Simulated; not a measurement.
**SrBe: a trial structure relaxed**

Where does SrBe go from the start given, GeS type (Pnma, No. 62)?

Method: DFT PBE, scalar-relativistic, plane waves, PAW.

**1. Starting point**

Symmetry: Pnma, No. 62, orthorhombic system. The conventional cell has a = 10.509 Å, b = 3.674 Å, c = 4.329 Å, α = 90.00°, β = 90.00°, γ = 90.00°. Sr (site symmetry m) has 3 Be at 2.47 to 2.51 Å as nearest neighbours. Be (site symmetry m) is surrounded by 3 Sr at 2.47 to 2.51 Å.

Coordinates:

```
Sr Be
1.0
    10.50936    0.00000    0.00000
     0.00000    3.67425    0.00000
     0.00000    0.00000    4.32857
Sr Be
4 4
Cartesian
  1.2716 0.9186 0.4588
  9.2377 2.7557 3.8697
  3.9830 2.7557 2.6231
  6.5263 0.9186 1.7055
  8.9540 0.9186 2.1773
  1.5554 2.7557 2.1513
  6.8101 2.7557 0.0130
  3.6993 0.9186 4.3156
```

**2. Quick check of gap, pressure and forces**

The input, input.yaml:

```yaml
crystal:
  lattice:
    - [10.5093583005, 0.0, 0.0]
    - [0.0, 3.6742488311, 0.0]
    - [0.0, 0.0, 4.3285671161]
  atoms:
    - { symbol: Sr, position: [0.121, 0.25, 0.106] }
    - { symbol: Sr, position: [0.879, 0.75, 0.894] }
    - { symbol: Sr, position: [0.379, 0.75, 0.606] }
    - { symbol: Sr, position: [0.621, 0.25, 0.394] }
    - { symbol: Be, position: [0.852, 0.25, 0.503] }
    - { symbol: Be, position: [0.148, 0.75, 0.497] }
    - { symbol: Be, position: [0.648, 0.75, 0.003] }
    - { symbol: Be, position: [0.352, 0.25, 0.997] }
basis:
  ecutwfc: 420
kpoints:
  mp_grid: { grid: [2, 6, 4] }
hamiltonian:
  xc: pbe
scf:
  occupations: { method: gaussian, width: 0.1 }
  lower_state_search: "off"
output:
  forces: true
  stress: true
  eigenvalues: true
```

The run is started by

```console
> dft run input.yaml --threads 1 --pin off --max-ram 2560MiB --backend cpu --events-out ev --progress --plain --runs-dir out
```

The program printed, shortened:

```text
[...]
SCF converged after 6 iterations
Free energy (F): -14535.407402 eV
[...]
E sigma→0 (E₀):  -14535.390402 eV
Entropy (-TS):   -0.033998 eV (-4.250 meV/atom)
Fermi energy:    8.289613 eV
[...]
--- Forces (eV/Å), atoms counted from 1 ---
  atom   1  Sr    -2.06948380     0.00000000    -1.60785746
  atom   2  Sr     2.06948380     0.00000000     1.60785746
  atom   3  Sr     2.06948380     0.00000000    -1.60785746
  atom   4  Sr    -2.06948380     0.00000000     1.60785746
  atom   5  Be     1.25868484     0.00000000    -1.89513016
  atom   6  Be    -1.25868484     0.00000000     1.89513016
  atom   7  Be    -1.25868484     0.00000000    -1.89513016
  atom   8  Be     1.25868484     0.00000000     1.89513016
[...]
--- Stress (GPa, compression-positive) ---
       19.211209       0.000000       0.000000
        0.000000      21.875466       0.000000
        0.000000       0.000000      13.723624
  P = ⅓ Tr σ = 18.2701 GPa (182.701 kbar)
--- Band table (eV; the first three rows and the last of 24) ---
[...]
```

Run time: 2.6 s. Hardware: 1 thread of AMD EPYC 9R45 (Zen 5), shared host; peak memory 0.42 GiB.

From the probe: pressure 18.3 GPa, largest force 2.62 eV/Å, gap on this mesh none (metal). With stress or forces this large, a rough relaxation on a coarse mesh goes ahead of the careful one.

**3. A loose first relaxation**

input.yaml, as its differences from that of step 2:

```diff
@@ -27 +27,6 @@
   eigenvalues: true
+relax:
+  adjacent_minimum: "off"
+  f_tol: 0.04
+  max_steps: 70
+  cell: { stress_tol: 0.4 }
```

The run is started by

```console
> dft run input.yaml --threads 1 --pin off --max-ram 2560MiB --backend cpu --events-out ev --progress --plain --runs-dir out
```

The program printed:

```text
Warning: RAYON_NUM_THREADS=1 ignored (pool sized by the plan → 1); use --threads N
Engine: dft, x86_64-unknown-linux-gnu
Pseudopotentials: kind: paw
Pseudopotential: Sr, paw, valence charge 10, recommended cutoff 420 eV (normal), Sr.paw
Pseudopotential: Be, paw, valence charge 2, recommended cutoff 420 eV (normal), Be.paw
Functional definition: PBE
  parameter kappa = 0.804
  parameter beta = 0.06672455060314922
  exchange = pbe_x(kappa = kappa, mu = beta*pi^2/3)
  correlation = pbe_c(beta = beta)
Crystal: 8 atoms, lattice volume = 167.143 Å³
Basis set: ecut = 420 eV, 3277 PW (Γ), exchange–correlation on 144×50×60 points (8 copies of the dense FFT grid, shifted against one another)
Bands: 32, of which v1, the nominal top of the filled ones, is band 24 counted from 1 (23 counted from 0)
Symmetry: 8 space group operations
Space group: Pnma (ITA 62), of the structure as read, at distance tolerance 5.5e-5 Å
k-points: 24 of 48
Non-local potential: Sr, projectors of the file, l = 0: 3, l = 1: 2, l = 2: 2
Non-local potential: Be, projectors of the file, l = 0: 2, l = 1: 2, l = 2: 1
PAW form: soft (Blöchl's): semilocal exchange-correlation on the pseudo side does not see the compensation charge
PAW one-centre angular grid: Sr, 110 points (default); XC on 64 Gauss nodes
PAW one-centre angular grid: Be, 110 points (default); XC on 64 Gauss nodes
Initial density: superposition of atomic densities (neutral atoms: chi_scale 0, normalization atom), corrected by the library's trained network
Initial wavefunctions: pseudopotential atomic-orbital guess
Functional: x = pbe(κ = 0.804, μ = 0.2195149727645171), c = pbe(β = 0.06672455060314922)
SCF iter   1: F=—  HF=-14535.416745 eV  |F-HF|=—  |Δ(HF+E_count)|=         —  Δρ=4.40e-3  dr2=5.52e-2  ethr=1.77e-3  ⟨swp⟩=10.5  Hψ=4970  notcnv=0
preconditioner: auto → Kerker (q_TF=auto, 2.216 Å⁻¹)  [metal: Δε(μ)=0.025 eV  Ē_g=12.248 eV  σ=0.100 eV  W_gap=0.14  n_scr=26 (ndim 8)  ℏωp=18.2 eV  f_vac=0.000  D(μ)=6.57/eV (n_scr^D=56)]
SCF iter   2: F=—  HF=-14535.411482 eV  |F-HF|=—  |Δ(HF+E_count)|=   5.26e-3  Δρ=2.66e-3  dr2=2.28e-2  ethr=1.15e-4  ⟨swp⟩=1.4  Hψ=1024  notcnv=0
SCF iter   3: F=—  HF=-14535.407422 eV  |F-HF|=—  |Δ(HF+E_count)|=   4.06e-3  Δρ=4.15e-4  dr2=6.38e-4  ethr=4.75e-5  ⟨swp⟩=2.1  Hψ=930  notcnv=0
SCF iter   4: F=—  HF=-14535.407412 eV  |F-HF|=—  |Δ(HF+E_count)|=   9.71e-6  Δρ=1.34e-4  dr2=2.56e-5  ethr=1.33e-6  ⟨swp⟩=2.9  Hψ=1312  notcnv=0
SCF iter   5: F=—  HF=-14535.407402 eV  |F-HF|=—  |Δ(HF+E_count)|=   1.03e-5  Δρ=2.37e-5  dr2=1.28e-6  ethr=5.34e-8  ⟨swp⟩=2.9  Hψ=1329  notcnv=0
SCF iter   6: F=-14535.407402 eV  HF=-14535.407402 eV  |F-HF|=5.56e-9  |Δ(HF+E_count)|=   2.23e-9  Δρ=5.96e-6  dr2=7.52e-8  ethr=2.08e-10  ⟨swp⟩=10.6  Hψ=4253  notcnv=0
SCF 1 converged in 6 iterations: F = -14535.407402 eV  dr2 = 7.52e-8
relax step   1: F+E_penalty+E_count = -14535.40740156 eV  Δ(F+E_penalty+E_count) = +0.000e0 eV  max|allowed force component| = 2.069e0 eV/Å  Δτ_max = 0.0000 Å  P = +18.270 GPa  Ω = 167.143 Å³  (6 SCF iters, dr2 threshold 1.00e-7 eV, accepted)
Crystal: 8 atoms, lattice volume = 186.816 Å³
Basis set: ecut = 420 eV, 3695 PW (Γ), exchange–correlation on 144×50×60 points (8 copies of the dense FFT grid, shifted against one another)
Initial density: handed on by an earlier stage of this run
Initial wavefunctions: those handed on with the density
iter 1 solved again at ethr=2.36e-3 eV; its pass at ethr=3.10e-3 eV (dr2=1.13e0 eV) is discarded
SCF iter   1: F=—  HF=-14539.126451 eV  |F-HF|=—  |Δ(HF+E_count)|=         —  Δρ=1.28e-2  dr2=1.13e0  ethr=2.36e-3  ⟨swp⟩=1.0  Hψ=5168  notcnv=0
preconditioner: auto → Kerker (q_TF=auto, 2.175 Å⁻¹)  [metal: Δε(μ)=0.077 eV  Ē_g=3.041 eV  σ=0.100 eV  W_gap=0.41  n_scr=30 (ndim 8)  ℏωp=10.9 eV  f_vac=0.000  D(μ)=6.01/eV (n_scr^D=48)]
SCF iter   2: F=—  HF=-14538.952435 eV  |F-HF|=—  |Δ(HF+E_count)|=   1.74e-1  Δρ=7.44e-3  dr2=3.97e-1  ethr=2.35e-3  ⟨swp⟩=1.0  Hψ=768  notcnv=0
SCF iter   3: F=—  HF=-14538.854688 eV  |F-HF|=—  |Δ(HF+E_count)|=   9.77e-2  Δρ=1.08e-3  dr2=4.53e-3  ethr=8.26e-4  ⟨swp⟩=3.0  Hψ=1206  notcnv=0
SCF iter   4: F=—  HF=-14538.854540 eV  |F-HF|=—  |Δ(HF+E_count)|=   1.47e-4  Δρ=3.33e-4  dr2=3.99e-4  ethr=9.44e-6  ⟨swp⟩=2.7  Hψ=1435  notcnv=0
SCF iter   5: F=—  HF=-14538.854571 eV  |F-HF|=—  |Δ(HF+E_count)|=   3.10e-5  Δρ=6.34e-5  dr2=8.29e-6  ethr=8.32e-7  ⟨swp⟩=2.7  Hψ=1240  notcnv=0
SCF iter   6: F=-14538.854571 eV  HF=-14538.854571 eV  |F-HF|=3.44e-8  |Δ(HF+E_count)|=   8.28e-7  Δρ=1.54e-5  dr2=5.35e-7  ethr=1.67e-9  ⟨swp⟩=8.5  Hψ=3927  notcnv=0
SCF 2 converged in 6 iterations: F = -14538.854571 eV  dr2 = 5.35e-7
relax step   2: F+E_penalty+E_count = -14538.85457058 eV  Δ(F+E_penalty+E_count) = -3.447e0 eV  max|allowed force component| = 8.985e-1 eV/Å  Δτ_max = 0.1483 Å  P = +8.574 GPa  Ω = 186.816 Å³  energy of the carried Pulay correction = -1.194e-3 eV  (6 SCF iters, dr2 threshold 8.00e-7 eV, accepted)
Crystal: 8 atoms, lattice volume = 203.828 Å³
Basis set: ecut = 420 eV, 3995 PW (Γ), exchange–correlation on 144×50×60 points (8 copies of the dense FFT grid, shifted against one another)
iter 1 solved again at ethr=1.63e-4 eV; its pass at ethr=3.10e-3 eV (dr2=7.83e-2 eV) is discarded
SCF iter   1: F=—  HF=-14540.269718 eV  |F-HF|=—  |Δ(HF+E_count)|=         —  Δρ=5.67e-3  dr2=7.96e-2  ethr=1.63e-4  ⟨swp⟩=2.1  Hψ=4919  notcnv=0
preconditioner: auto → Kerker (q_TF=auto, 2.144 Å⁻¹)  [metal: Δε(μ)=0.011 eV  Ē_g=2.967 eV  σ=0.100 eV  W_gap=0.06  n_scr=30 (ndim 8)  ℏωp=10.4 eV  f_vac=0.000  D(μ)=7.07/eV (n_scr^D=56)]
SCF iter   2: F=—  HF=-14540.258569 eV  |F-HF|=—  |Δ(HF+E_count)|=   1.11e-2  Δρ=3.17e-3  dr2=2.66e-2  ethr=1.63e-4  ⟨swp⟩=1.0  Hψ=768  notcnv=0
SCF iter   3: F=—  HF=-14540.252999 eV  |F-HF|=—  |Δ(HF+E_count)|=   5.57e-3  Δρ=4.82e-4  dr2=8.81e-4  ethr=5.55e-5  ⟨swp⟩=2.2  Hψ=1082  notcnv=0
SCF iter   4: F=—  HF=-14540.252841 eV  |F-HF|=—  |Δ(HF+E_count)|=   1.58e-4  Δρ=1.34e-4  dr2=4.86e-5  ethr=1.83e-6  ⟨swp⟩=2.0  Hψ=1090  notcnv=0
SCF iter   5: F=—  HF=-14540.252395 eV  |F-HF|=—  |Δ(HF+E_count)|=   4.45e-4  Δρ=3.77e-5  dr2=4.38e-6  ethr=1.01e-7  ⟨swp⟩=2.7  Hψ=1280  notcnv=0
SCF iter   6: F=-14540.252395 eV  HF=-14540.252395 eV  |F-HF|=8.63e-9  |Δ(HF+E_count)|=   1.03e-7  Δρ=6.34e-6  dr2=9.50e-8  ethr=1.67e-9  ⟨swp⟩=7.3  Hψ=3704  notcnv=0
SCF 3 converged in 6 iterations: F = -14540.252395 eV  dr2 = 9.50e-8
relax step   3: F+E_penalty+E_count = -14540.25239545 eV  Δ(F+E_penalty+E_count) = -1.398e0 eV  max|allowed force component| = 5.866e-1 eV/Å  Δτ_max = 0.1304 Å  P = +5.329 GPa  Ω = 203.828 Å³  energy of the carried Pulay correction = -2.126e-3 eV  (6 SCF iters, dr2 threshold 8.00e-7 eV, accepted)
[... from here on, the SCF cycles and remarks between the steps are left out ...]
relax step   4: F+E_penalty+E_count = -14541.44500414 eV  Δ(F+E_penalty+E_count) = -1.193e0 eV  max|allowed force component| = 8.013e-1 eV/Å  Δτ_max = 0.1719 Å  P = +2.605 GPa  Ω = 221.645 Å³  energy of the carried Pulay correction = -3.015e-3 eV  (6 SCF iters, dr2 threshold 8.00e-7 eV, accepted)
relax step   5: F+E_penalty+E_count = -14542.39396001 eV  Δ(F+E_penalty+E_count) = -9.490e-1 eV  max|allowed force component| = 9.136e-1 eV/Å  Δτ_max = 0.1915 Å  P = +0.411 GPa  Ω = 233.562 Å³  energy of the carried Pulay correction = -3.567e-3 eV  (6 SCF iters, dr2 threshold 8.00e-7 eV, accepted)
relax step   6: F+E_penalty+E_count = -14543.22555761 eV  Δ(F+E_penalty+E_count) = -8.316e-1 eV  max|allowed force component| = 8.940e-1 eV/Å  Δτ_max = 0.1974 Å  P = -1.053 GPa  Ω = 238.250 Å³  energy of the carried Pulay correction = -3.775e-3 eV  (6 SCF iters, dr2 threshold 8.00e-7 eV, accepted)
relax step   7: F+E_penalty+E_count = -14544.02106392 eV  Δ(F+E_penalty+E_count) = -7.955e-1 eV  max|allowed force component| = 7.646e-1 eV/Å  Δτ_max = 0.1949 Å  P = -1.668 GPa  Ω = 236.623 Å³  energy of the carried Pulay correction = -3.704e-3 eV  (6 SCF iters, dr2 threshold 8.00e-7 eV, accepted)
relax step   8: F+E_penalty+E_count = -14544.69071891 eV  Δ(F+E_penalty+E_count) = -6.697e-1 eV  max|allowed force component| = 4.365e-1 eV/Å  Δτ_max = 0.1950 Å  P = -1.356 GPa  Ω = 231.397 Å³  energy of the carried Pulay correction = -3.469e-3 eV  (6 SCF iters, dr2 threshold 8.00e-7 eV, accepted)
relax step   9: F+E_penalty+E_count = -14545.02263750 eV  Δ(F+E_penalty+E_count) = -3.319e-1 eV  max|allowed force component| = 1.361e-1 eV/Å  Δτ_max = 0.1945 Å  P = -0.043 GPa  Ω = 224.803 Å³  energy of the carried Pulay correction = -3.165e-3 eV  (7 SCF iters, dr2 threshold 8.00e-7 eV, accepted)
relax step  10: F+E_penalty+E_count = -14545.06963706 eV  Δ(F+E_penalty+E_count) = -4.700e-2 eV  max|allowed force component| = 8.507e-2 eV/Å  Δτ_max = 0.0430 Å  P = +0.155 GPa  Ω = 226.468 Å³  energy of the carried Pulay correction = -3.242e-3 eV  (6 SCF iters, dr2 threshold 8.00e-7 eV, accepted)
relax step  11: F+E_penalty+E_count = -14545.14650370 eV  Δ(F+E_penalty+E_count) = -7.687e-2 eV  max|allowed force component| = 3.950e-2 eV/Å  Δτ_max = 0.0423 Å  P = +0.014 GPa  Ω = 223.246 Å³  energy of the carried Pulay correction = -3.091e-3 eV  (5 SCF iters, dr2 threshold 8.00e-7 eV, accepted)
relax step  12: F+E_penalty+E_count = -14545.20701456 eV  Δ(F+E_penalty+E_count) = -6.051e-2 eV  max|allowed force component| = 6.807e-2 eV/Å  Δτ_max = 0.0506 Å  P = -0.095 GPa  Ω = 218.988 Å³  energy of the carried Pulay correction = -2.888e-3 eV  (5 SCF iters, dr2 threshold 8.00e-7 eV, accepted)
relax step  13: F+E_penalty+E_count = -14545.24703577 eV  Δ(F+E_penalty+E_count) = -4.002e-2 eV  max|allowed force component| = 1.334e-1 eV/Å  Δτ_max = 0.0597 Å  P = +0.198 GPa  Ω = 213.458 Å³  energy of the carried Pulay correction = -2.617e-3 eV  (6 SCF iters, dr2 threshold 5.85e-7 eV, accepted)
relax step  14: F+E_penalty+E_count = -14545.29252734 eV  Δ(F+E_penalty+E_count) = -4.549e-2 eV  max|allowed force component| = 1.788e-2 eV/Å  Δτ_max = 0.1455 Å  P = -0.331 GPa  Ω = 215.042 Å³  energy of the carried Pulay correction = -2.695e-3 eV  (6 SCF iters, dr2 threshold 8.00e-7 eV, accepted)
relax step  15: F+E_penalty+E_count = -14545.30234181 eV  Δ(F+E_penalty+E_count) = -9.814e-3 eV  max|allowed force component| = 5.119e-3 eV/Å  Δτ_max = 0.0291 Å  P = +0.051 GPa  Ω = 211.850 Å³  energy of the carried Pulay correction = -2.537e-3 eV  (5 SCF iters, dr2 threshold 8.00e-7 eV, accepted)
relax step  16: F+E_penalty+E_count = -14545.30069098 eV  Δ(F+E_penalty+E_count) = +1.651e-3 eV  max|allowed force component| = 5.866e-2 eV/Å  Δτ_max = 0.0324 Å  P = -0.021 GPa  Ω = 212.144 Å³  energy of the carried Pulay correction = -2.551e-3 eV  (6 SCF iters, rejected (line search))
relax step  17: F+E_penalty+E_count = -14545.30227032 eV  Δ(F+E_penalty+E_count) = +7.149e-5 eV  max|allowed force component| = 5.142e-2 eV/Å  Δτ_max = 0.0125 Å  P = -0.029 GPa  Ω = 212.368 Å³  energy of the carried Pulay correction = -2.562e-3 eV  (6 SCF iters, rejected (line search))
relax step  18: F+E_penalty+E_count = -14545.30299538 eV  Δ(F+E_penalty+E_count) = -6.536e-4 eV  max|allowed force component| = 1.755e-2 eV/Å  Δτ_max = 0.0049 Å  P = +0.002 GPa  Ω = 212.198 Å³  energy of the carried Pulay correction = -2.554e-3 eV  (6 SCF iters, accepted)
Basis set: ecut = 420 eV, 4133 PW (Γ), exchange–correlation on 128×60×72 points (8 copies of the dense FFT grid, shifted against one another)
Initial wavefunctions: pseudopotential atomic-orbital guess (no wavefunctions were taken with the density)
iter 1 solved again at ethr=8.83e-7 eV; its pass at ethr=3.10e-3 eV (dr2=4.24e-4 eV) is discarded
SCF iter   1: F=—  HF=-14545.320308 eV  |F-HF|=—  |Δ(HF+E_count)|=         —  Δρ=2.34e-4  dr2=1.93e-5  ethr=8.83e-7  ⟨swp⟩=3.7  Hψ=6686  notcnv=0
preconditioner: auto → Kerker (q_TF=auto, 2.130 Å⁻¹)  [metal: Δε(μ)=0.039 eV  Ē_g=3.489 eV  σ=0.100 eV  W_gap=0.21  n_scr=38 (ndim 8)  ℏωp=10.2 eV  f_vac=0.000  D(μ)=5.60/eV (n_scr^D=38)]
SCF iter   2: F=—  HF=-14545.320467 eV  |F-HF|=—  |Δ(HF+E_count)|=   1.58e-4  Δρ=1.25e-4  dr2=4.79e-6  ethr=4.01e-8  ⟨swp⟩=2.0  Hψ=1030  notcnv=0
SCF iter   3: F=—  HF=-14545.320604 eV  |F-HF|=—  |Δ(HF+E_count)|=   1.37e-4  Δρ=9.34e-6  dr2=4.18e-8  ethr=9.99e-9  ⟨swp⟩=2.0  Hψ=1278  notcnv=0
SCF iter   4: F=—  HF=-14545.320604 eV  |F-HF|=—  |Δ(HF+E_count)|=   1.99e-7  Δρ=1.82e-6  dr2=5.93e-9  ethr=1.07e-11  ⟨swp⟩=9.8  Hψ=4118  notcnv=0
SCF iter   5: F=-14545.320604 eV  HF=-14545.320604 eV  |F-HF|=3.64e-11  |Δ(HF+E_count)|=   3.02e-9  Δρ=2.32e-7  dr2=1.96e-10  ethr=1.07e-11  ⟨swp⟩=4.4  Hψ=2541  notcnv=0
SCF 19 converged in 5 iterations: F = -14545.320604 eV  dr2 = 1.96e-10
relax step  19: F+E_penalty+E_count = -14545.32060400 eV  Δ(F+E_penalty+E_count) = -1.761e-2 eV  max|allowed force component| = 1.755e-2 eV/Å  Δτ_max = 0.0000 Å  P = +0.086 GPa  Ω = 212.198 Å³  stress off target by 2.25e-1 GPa  SCF on the basis re-selected at this cell (its energy is not comparable with the rows above)  (5 SCF iters)
basis re-selected at this cell: Δ(F+E_penalty+E_count) = -1.761e-2 eV, ΔP = +0.084 GPa vs the last step (what re-selecting the basis moved, of the pressure what is left beyond the Pulay correction that the steps carried, after the strain that the cell walked since its last selection, with what the two solves' SCF thresholds leave and, on support functions, any second-order correction that the steps lacked; it is no measure of the basis error at this ecutwfc). The dense FFT grid was sized anew with the basis: this SCF ran on 64×30×36 points, the steps before it on 72×25×30, so part of this shift can come from that change (see relax.cell in the input reference). This SCF's stress stands 2.25e-1 GPa from its target on what of the cell is left free (relax.cell.stress_tol is 4.00e-1 GPa) and its largest allowed force component is 1.76e-2 eV/Å (relax.f_tol is 4.00e-2 eV/Å): within both
SCF converged after 5 iterations
Free energy (F): -14545.320604 eV
Harris-Foulkes:  -14545.320604 eV  (|F-HF|=3.64e-11)
Internal energy: -14545.292594 eV  (E = F + TS)
E sigma→0 (E₀):  -14545.306599 eV
Entropy (-TS):   -0.028010 eV (-3.501 meV/atom)
Fermi energy:    6.191240 eV
--- Per-component energies (eV) ---
  E_band       = -443.250698
  E_kinetic    = 1046.153828
  E_local      = -2837.446030  (includes V_loc(G=0)·N_el)
  E_nonlocal   = 828.903380
  E_hartree    = 703.354787
  E_xc         = -763.270889
  E_vxc        = -719.467672  (∫ρ·V_xc dr)
  E_paw        = -11016.786191  (= ΣΔE_a)
  E_vpaw       = -168.103494  (= ΣTr[D̂ρ^β])
  E_aug_tail   = -0.000007  (compensation charges beyond the density's cutoff)
  E_ewald      = -2506.201472
  E_smearing   = -0.028010  (= −TS)
  E_closure    = -0.000000  (closes the sum)
  Σ components = -14545.320604   (vs F -14545.320604, Δ=0.00e0)
--- Forces (eV/Å), atoms counted from 1 ---
  atom   1  Sr    -0.00485922    -0.00000000    -0.01069902
  atom   2  Sr     0.00485922     0.00000000     0.01069902
  atom   3  Sr     0.00485922    -0.00000000    -0.01069902
  atom   4  Sr    -0.00485922     0.00000000     0.01069902
  atom   5  Be     0.00999439     0.00000000     0.01755463
  atom   6  Be    -0.00999439    -0.00000000    -0.01755463
  atom   7  Be    -0.00999439     0.00000000     0.01755463
  atom   8  Be     0.00999439    -0.00000000    -0.01755463
  max |Σ_I F_I| component: 3.47e-18 eV/Å
--- Stress (GPa, compression-positive) ---
       -0.064041      -0.000000      -0.000000
       -0.000000       0.096817       0.000000
       -0.000000       0.000000       0.225478
  P = ⅓ Tr σ = 0.0861 GPa (0.861 kbar)
--- Band table (eV; the first three rows and the last of 24) ---
  k-point 0: bands = ["-29.5202", "-29.4950", "-29.4704", "-29.4455", "-11.6831", "-11.6551", "-11.6478", "-11.6343", "-11.6161", "-11.5617", "-11.4771", "-11.4420", "-11.3900", "-11.3724", "-11.3665", "-11.3289", "0.9214", "1.9354", "3.6406", "5.2361", "5.3656", "5.9335", "5.9506", "5.9630", "6.0889", "6.2802", "7.1447", "8.1739", "8.4764", "8.5412", "8.6805", "8.8460"]
  k-point 1: bands = ["-29.5128", "-29.4876", "-29.4776", "-29.4526", "-11.7198", "-11.6773", "-11.6265", "-11.6227", "-11.5464", "-11.5367", "-11.5020", "-11.4968", "-11.4152", "-11.3975", "-11.3464", "-11.3140", "1.2628", "2.0251", "4.0659", "4.5538", "4.7703", "5.4427", "5.8708", "6.1375", "6.1489", "6.8760", "7.4967", "8.1163", "8.2090", "8.7284", "9.0536", "9.1333"]
  k-point 2: bands = ["-29.4951", "-29.4951", "-29.4701", "-29.4701", "-11.7176", "-11.7176", "-11.5810", "-11.5810", "-11.5622", "-11.5622", "-11.4760", "-11.4760", "-11.4600", "-11.4600", "-11.3169", "-11.3169", "1.9284", "1.9284", "3.9990", "3.9990", "5.0766", "5.0766", "5.9097", "5.9097", "6.4771", "6.4771", "7.9180", "7.9180", "8.7935", "8.7935", "9.1102", "9.1102"]
  k-point 23: bands = ["-29.4774", "-29.4774", "-29.4774", "-29.4774", "-11.7638", "-11.7638", "-11.7638", "-11.7638", "-11.5042", "-11.5042", "-11.5042", "-11.5042", "-11.3772", "-11.3772", "-11.3772", "-11.3772", "3.1942", "3.1942", "3.1942", "3.1942", "5.7995", "5.7995", "5.7995", "5.7995", "6.8639", "6.8639", "6.8639", "6.8639", "8.2300", "8.2300", "8.2300", "8.2300"]
--- Relaxed structure (18 steps of the walk, 16 accepted, 1 SCFs on fresh bases) ---
  F+E_penalty+E_count = -14545.32060400 eV   max|allowed force component| = 1.755e-2 eV/Å   (the final SCF, on the basis selected at the relaxed cell)
  cell:  # Å, volume = 212.1976 Å³
    - [9.418465798233363, 0.0, 0.0]
    - [0.0, 4.267111924315838, 0.0]
    - [0.0, 0.0, 5.279908123187789]
  atoms:
    - { symbol: Sr, position: [0.16409370338008916, 0.25000000000000006, 0.0004987556309390184] }
    - { symbol: Sr, position: [0.8359062966199112, 0.75, 0.999501244369061] }
    - { symbol: Sr, position: [0.3359062966199109, 0.75, 0.5004987556309393] }
    - { symbol: Sr, position: [0.6640937033800893, 0.25000000000000006, 0.4995012443690611] }
    - { symbol: Be, position: [0.9956259594711352, 0.25000000000000006, 0.4994797964521986] }
    - { symbol: Be, position: [0.004374040528864255, 0.75, 0.5005202035478016] }
    - { symbol: Be, position: [0.5043740405288644, 0.75, -0.0005202035478015356] }
    - { symbol: Be, position: [0.4956259594711357, 0.25000000000000006, 1.0005202035478014] }
```

Wall time 56 s (1 thread of AMD EPYC 9R45 (Zen 5), shared host); peak memory 0.49 GiB.

Relaxation path:

```csv
step,E - E(step 1) (eV/cell),largest force component (eV/Å),pressure (GPa),volume (Å³)
1,0.0000,2.0695,18.27,167.14
2,-3.4472,0.8985,8.57,186.82
3,-4.8450,0.5866,5.33,203.83
4,-6.0376,0.8013,2.60,221.65
5,-6.9866,0.9136,0.41,233.56
6,-7.8182,0.8940,-1.05,238.25
7,-8.6137,0.7646,-1.67,236.62
8,-9.2833,0.4365,-1.36,231.40
9,-9.6152,0.1361,-0.04,224.80
10,-9.6622,0.0851,0.15,226.47
11,-9.7391,0.0395,0.01,223.25
12,-9.7996,0.0681,-0.09,218.99
13,-9.8396,0.1334,0.20,213.46
14,-9.8851,0.0179,-0.33,215.04
15,-9.8949,0.0051,0.05,211.85
16,-9.8933,0.0587,-0.02,212.14
17,-9.8949,0.0514,-0.03,212.37
18,-9.8956,0.0176,0.00,212.20
19,-9.9132,0.0176,0.09,212.20
```

Step 1 is the start. Step 19 repeats the geometry before it on a plane-wave basis chosen anew for that cell, so its energy need not be comparable with the rows above. Steps 16, 17 were tried and not accepted.

|  | before | after | change |
| --- | --- | --- | --- |
| a (Å) | 10.509 | 9.418 | -10.4 % |
| b (Å) | 3.674 | 4.267 | +16.1 % |
| c (Å) | 4.329 | 5.280 | +22.0 % |
| volume (Å³/atom) | 20.89 | 26.52 | +27.0 % |
| shortest distance (Å) | 2.473 | 2.135 | -13.7 % |
| space group (0.01 Å) | Pnma | Pnma | same |

The run keeps the 8 symmetry operations of the start, so it could not have lowered the symmetry.

(Part 1 of 2 ends here.)
